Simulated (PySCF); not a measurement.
**C3H13BOSSi: a tour of settings**

Aim: see how C3H13BOSSi (`CC[S@+](C)[BH2-]O[SiH3]`) answers to the choice of functional, basis, grid and SCF options, and what happens with inputs that are wrong on purpose.

Computed with PySCF 2.14.0, with density-fitted response routines of our own, on a single molecule, in the gas phase or a continuum. Atoms count from 0, in the outputs and in this text.

## 1. The molecule as given

20 atoms, charge 0, multiplicity 1; geometry from: GFN2-xTB.

Bonds of the start (Å): C0–C1 1.52, C1–S2 1.83, S2–C3 1.81, S2–B4 2.11, B4–O5 1.38, O5–Si6 1.59, C0–H7 1.09, C0–H8 1.09, C0–H9 1.09, C1–H10 1.09, C1–H11 1.09, C3–H12 1.09, C3–H13 1.08, C3–H14 1.09, B4–H15 1.19, B4–H16 1.19, Si6–H17 1.47, Si6–H18 1.47, Si6–H19 1.46.

## 2. NMR shieldings: PBE/pcX-1

What the job is given:

```
{"job": {"kind": "nmr", "xc": "PBE", "basis": "pcX-1", "pop": false, "grid": 0, "scf": {"max_cycle": 77}}, "charge": 0, "multiplicity": 1}
C     -2.158400     1.345501     0.044396
C     -1.473458     0.004609     0.217248
S     -0.682420    -0.513255    -1.354553
C     -0.101721    -2.150505    -0.829122
B      1.162643     0.500231    -1.214966
O      1.646544     0.129438     0.028241
Si     2.125926     0.479993     1.502684
H     -1.437835     2.101385    -0.256625
H     -2.933610     1.283179    -0.715746
H     -2.611729     1.652271     0.984532
H     -2.190905    -0.772143     0.481478
H     -0.686836     0.055956     0.969837
H     -0.950080    -2.747554    -0.509718
H      0.376766    -2.608695    -1.688342
H      0.618506    -2.021541    -0.026263
H      0.813530     1.629581    -1.342012
H      1.728297     0.009909    -2.137260
H      1.820396    -0.747930     2.255267
H      1.373254     1.597860     2.094541
H      3.555985     0.782387     1.493349
```

Method: PBE/pcX-1.

Launch:

```
$ OMP_NUM_THREADS=1 python probes_run.py task.json out
```

One launch serves the whole session: the jobs run in the order shown.

The log of the run:

```text
KeyError: 'Element h (Z=1) not found in basis pcX-1 version 1'
```

Wall time 0.03 s (1 thread of Arm Neoverse V2, shared host).

Diagnosis: The basis pcX-1 has no functions for an element of the molecule, so the input was refused before any integral. Cure: choose a basis that covers all elements.

## 3. Ultraviolet spectrum: mPW1PW91/6-31G

Settings changed since step 2:

```diff
@@ -1,2 +1,2 @@
-{"job": {"kind": "nmr", "xc": "PBE", "basis": "pcX-1", "pop": false, "grid": 0, "scf": {"max_cycle": 77}}, "charge": 0, "multiplicity": 1}
+{"job": {"kind": "uv", "xc": "mPW1PW91", "basis": "6-31G", "nstates": 25, "ntriplets": 0, "tda": false, "scf": {"level_shift": 0.2}}, "charge": 0, "multiplicity": 1}
 C     -2.158400     1.345501     0.044396
```

Method: TDDFT mPW1PW91/6-31G, vertical, gas phase, core orbitals frozen in the response.

The log of the run:

```text
final grid: 149552 points
cycle   1  E = -909.6204925515  dE =  6.505e-01  |g| = 7.482e-01  |ddm| = 3.780e+00
cycle   2  E = -909.6180175565  dE =  2.475e-03  |g| = 8.424e-01  |ddm| = 1.383e+00
cycle   3  E = -909.7430412967  dE = -1.250e-01  |g| = 1.387e-01  |ddm| = 4.891e-01
cycle   4  E = -909.7475391554  dE = -4.498e-03  |g| = 2.666e-02  |ddm| = 1.667e-01
cycle   5  E = -909.7477504940  dE = -2.113e-04  |g| = 6.973e-03  |ddm| = 4.253e-02
cycle   6  E = -909.7477643651  dE = -1.387e-05  |g| = 2.791e-03  |ddm| = 1.319e-02
cycle   7  E = -909.7477663876  dE = -2.023e-06  |g| = 6.582e-04  |ddm| = 4.246e-03
cycle   8  E = -909.7477665608  dE = -1.732e-07  |g| = 1.549e-04  |ddm| = 1.543e-03
cycle   9  E = -909.7477665790  dE = -1.825e-08  |g| = 6.546e-05  |ddm| = 5.742e-04
cycle  10  E = -909.7477665821  dE = -3.125e-09  |g| = 1.961e-05  |ddm| = 2.315e-04
cycle  11  E = -909.7477665826  dE = -4.698e-10  |g| = 8.376e-06  |ddm| = 9.457e-05
level shift removed, Fock matrix diagonalised once more
converged SCF energy = -909.7477665826

Static polarisability (au): isotropic 84.517, principal 76.160 87.521 89.869

Singlet excitations
state   eV       nm        f      main configurations
  1   6.5263    190.0   0.00739   H->L 0.95
  2   6.6646    186.0   0.00555   H-1->L+1 0.50, H->L+1 0.38, H-1->L 0.09
  3   6.8707    180.5   0.00197   H-1->L 0.50, H-1->L+1 0.35, H->L+1 0.11
  4   6.8966    179.8   0.01666   H->L+1 0.48, H-1->L 0.38, H-1->L+1 0.12
  5   7.6542    162.0   0.00781   H->L+2 0.92
  6   7.8861    157.2   0.00936   H-1->L+2 0.89
  7   8.0313    154.4   0.01091   H->L+3 0.56, H->L+6 0.13
  8   8.3928    147.7   0.00491   H->L+4 0.74, H->L+3 0.13
  9   8.4450    146.8   0.04775   H-2->L 0.47, H-1->L+3 0.39
 10   8.5540    144.9   0.03865   H-2->L+1 0.69, H-2->L 0.13
 11   8.6204    143.8   0.08907   H-1->L+3 0.29, H-2->L 0.26, H-2->L+1 0.14
 12   8.6990    142.5   0.00238   H->L+5 0.72, H->L+3 0.10
 13   8.8271    140.5   0.15459   H-1->L+4 0.57, H-3->L 0.17
 14   8.8901    139.5   0.03715   H-3->L 0.25, H-1->L+5 0.21, H-4->L 0.20
 15   8.9364    138.7   0.01366   H->L+6 0.46, H-3->L 0.13
 16   9.0204    137.4   0.10553   H-1->L+5 0.52, H-1->L+6 0.14, H-1->L+4 0.12
 17   9.1089    136.1   0.08373   H-1->L+6 0.58, H-4->L 0.15, H-3->L 0.10
 18   9.1711    135.2   0.02396   H-4->L 0.26, H-3->L+1 0.20, H-2->L+2 0.14
 19   9.1805    135.1   0.03965   H-3->L+1 0.59, H-3->L 0.13, H-4->L 0.11
 20   9.3664    132.4   0.01239   H-4->L+1 0.64, H->L+7 0.18
 21   9.3929    132.0   0.02116   H->L+7 0.61, H-4->L+1 0.18, H->L+8 0.13
 22   9.4622    131.0   0.04956   H-2->L+2 0.60, H-3->L+1 0.09
 23   9.5889    129.3   0.02003   H-1->L+7 0.61, H->L+8 0.22
 24   9.6447    128.6   0.03668   H->L+8 0.43, H-1->L+7 0.32, H->L+7 0.14
 25   9.8167    126.3   0.01300   H-1->L+8 0.90
```

Run time: 24 s. Hardware: 1 thread of Arm Neoverse V2, shared host; peak memory 0.59 GiB.

The orbitals next to the gap, with their largest atomic shares:

```tsv
orbital	eV	atoms
HOMO−3	-9.24	B4 17 %, H19 15 %, S2 14 %
HOMO−2	-8.74	S2 40 %, O5 18 %, H17 8 %
HOMO−1	-7.18	S2 37 %, O5 31 %, H15 10 %
HOMO	-6.91	O5 42 %, H16 18 %, B4 15 %
LUMO	0.93	Si6 67 %, O5 11 %, C1 6 %
LUMO+1	1.03	S2 41 %, C3 21 %, C1 20 %
LUMO+2	1.94	S2 40 %, C3 22 %, C1 20 %
```

With each of the 25 states as a Gaussian band of 0.4 eV half-width at 1/e, the curve within the window shown has maxima at 183 nm (ε 1,100), 139 nm (ε 20,000) L/(mol cm). Beyond the last state computed it falls off for lack of states. The curve at chosen wavelengths:

```csv
nm,ε (L/mol/cm)
123,1015
126,3326
130,8429
133,13247
137,19269
140,20414
144,16274
147,11198
151,5435
154,2941
157,1723
161,1015
164,713
168,500
171,518
175,737
178,940
181,1077
185,1082
188,964
192,721
195,528
199,311
202,192
206,91
209,48
```

Ground-state properties from the same run:

```tsv
property	computed
dipole moment (D)	3.80
polarisability (Å³)	12.52
HOMO–LUMO gap (eV)	7.84
−ε(HOMO) (eV)	6.91
```

## 4. Shielding tensors: B3LYP/pcSseg-1 in tetrahydrofuran

Settings changed since step 3:

```diff
@@ -1,2 +1,2 @@
-{"job": {"kind": "uv", "xc": "mPW1PW91", "basis": "6-31G", "nstates": 25, "ntriplets": 0, "tda": false, "scf": {"level_shift": 0.2}}, "charge": 0, "multiplicity": 1}
+{"job": {"kind": "nmr", "xc": "B3LYP", "basis": "pcSseg-1", "solvent": "tetrahydrofuran", "pop": false, "scf": {"guess": "atom"}}, "charge": 0, "multiplicity": 1}
 C     -2.158400     1.345501     0.044396
```

Method: GIAO B3LYP/pcSseg-1 NMR shielding, non-relativistic, IEF-PCM tetrahydrofuran.

The log of the run:

```text
final grid: 149552 points
cycle   1  E = -909.4659026704  dE =  1.614e+00  |g| = 1.504e+00  |ddm| = 4.037e+00
cycle   2  E = -908.6876942130  dE =  7.782e-01  |g| = 2.379e+00  |ddm| = 4.192e+00
cycle   3  E = -909.9288436016  dE = -1.241e+00  |g| = 4.246e-01  |ddm| = 3.472e+00
cycle   4  E = -909.9604816569  dE = -3.164e-02  |g| = 1.271e-01  |ddm| = 3.850e-01
cycle   5  E = -909.9639812417  dE = -3.500e-03  |g| = 2.763e-02  |ddm| = 1.186e-01
cycle   6  E = -909.9641458384  dE = -1.646e-04  |g| = 9.202e-03  |ddm| = 3.712e-02
cycle   7  E = -909.9641664301  dE = -2.059e-05  |g| = 1.857e-03  |ddm| = 8.626e-03
cycle   8  E = -909.9641671973  dE = -7.672e-07  |g| = 4.568e-04  |ddm| = 1.928e-03
cycle   9  E = -909.9641672449  dE = -4.758e-08  |g| = 1.623e-04  |ddm| = 5.716e-04
cycle  10  E = -909.9641672514  dE = -6.516e-09  |g| = 2.600e-05  |ddm| = 1.532e-04
cycle  11  E = -909.9641672515  dE = -1.212e-10  |g| = 1.339e-05  |ddm| = 3.406e-05
converged SCF energy = -909.9641672515

GIAO shielding tensors (ppm)
atom      isotropic    diamagn.    paramagn.     s11        s22        s33       span
  0 C      168.675     246.714     -78.039    156.268    166.178    183.581     27.313
  1 C      142.893     254.169    -111.276    111.658    146.467    170.553     58.896
  2 S      462.863    1060.483    -597.619    383.739    400.548    604.303    220.565
  3 C      158.981     252.549     -93.568    136.101    155.503    185.338     49.237
  4 B      103.082     188.448     -85.367     90.495    103.921    114.829     24.334
  5 O      310.544     398.988     -88.444    209.382    322.779    399.471    190.089
  6 Si     392.310     879.615    -487.306    348.929    355.907    472.092    123.163
  7 H       30.402      31.427      -1.025     25.242     30.340     35.624     10.382
  8 H       30.589      29.223       1.366     25.805     28.710     37.251     11.446
  9 H       30.330      28.786       1.544     25.720     27.180     38.090     12.370
 10 H       29.273      32.707      -3.434     23.882     28.799     35.139     11.257
 11 H       29.089      35.919      -6.830     24.521     29.510     33.235      8.714
 12 H       29.796      30.712      -0.917     24.741     27.432     37.214     12.473
 13 H       29.846      29.935      -0.089     25.063     26.008     38.466     13.404
 14 H       28.987      32.830      -3.843     23.199     29.926     33.836     10.637
 15 H       28.513      32.139      -3.626     24.782     28.880     31.876      7.094
 16 H       28.666      31.615      -2.949     24.485     28.663     32.851      8.366
 17 H       26.656      30.571      -3.915     22.849     25.469     31.649      8.801
 18 H       26.744      30.514      -3.769     23.204     25.703     31.327      8.123
 19 H       26.722      28.536      -1.814     22.911     24.521     32.733      9.823
```

It took 34 s on 1 thread of Arm Neoverse V2, shared host; peak memory 1.1 GiB.

The references, computed at this level on geometries of the same kind, shield at (ppm): 1H TMS 31.81, 13C TMS 182.7, 29Si TMS 334.3. Their shielding less the atom's gives the shift. The references are single molecules in the same continuum. Atoms listed in one row are averaged.

```tsv
atoms	environment	σ (ppm)	δ (ppm)
C1	sp3 CH2 bonded to S	142.9	39.8
C3	methyl carbon bonded to S	159.0	23.7
C0	methyl carbon	168.7	14.0
H17, H18, H19	hydrogen on a silicon bonded to O	26.71	5.10
H15	hydrogen on a boron bonded to O, S	28.51	3.30
H16	hydrogen on a boron bonded to O, S	28.67	3.15
H11	hydrogen on an sp3 CH2 bonded to S	29.09	2.72
H10	hydrogen on an sp3 CH2 bonded to S	29.27	2.54
H12, H13, H14	hydrogen on a methyl carbon bonded to S	29.54	2.27
H7, H8, H9	hydrogen on a methyl carbon	30.44	1.37
S2	sulfur bonded to 2 C, B	463	–
B4	boron bonded to O, S, 2 H	103.1	–
O5	oxygen bonded to B, Si	310.5	–
Si6	silicon bonded to O, 3 H	392.3	-58.1
```

(Continued in part 2 of 2.)
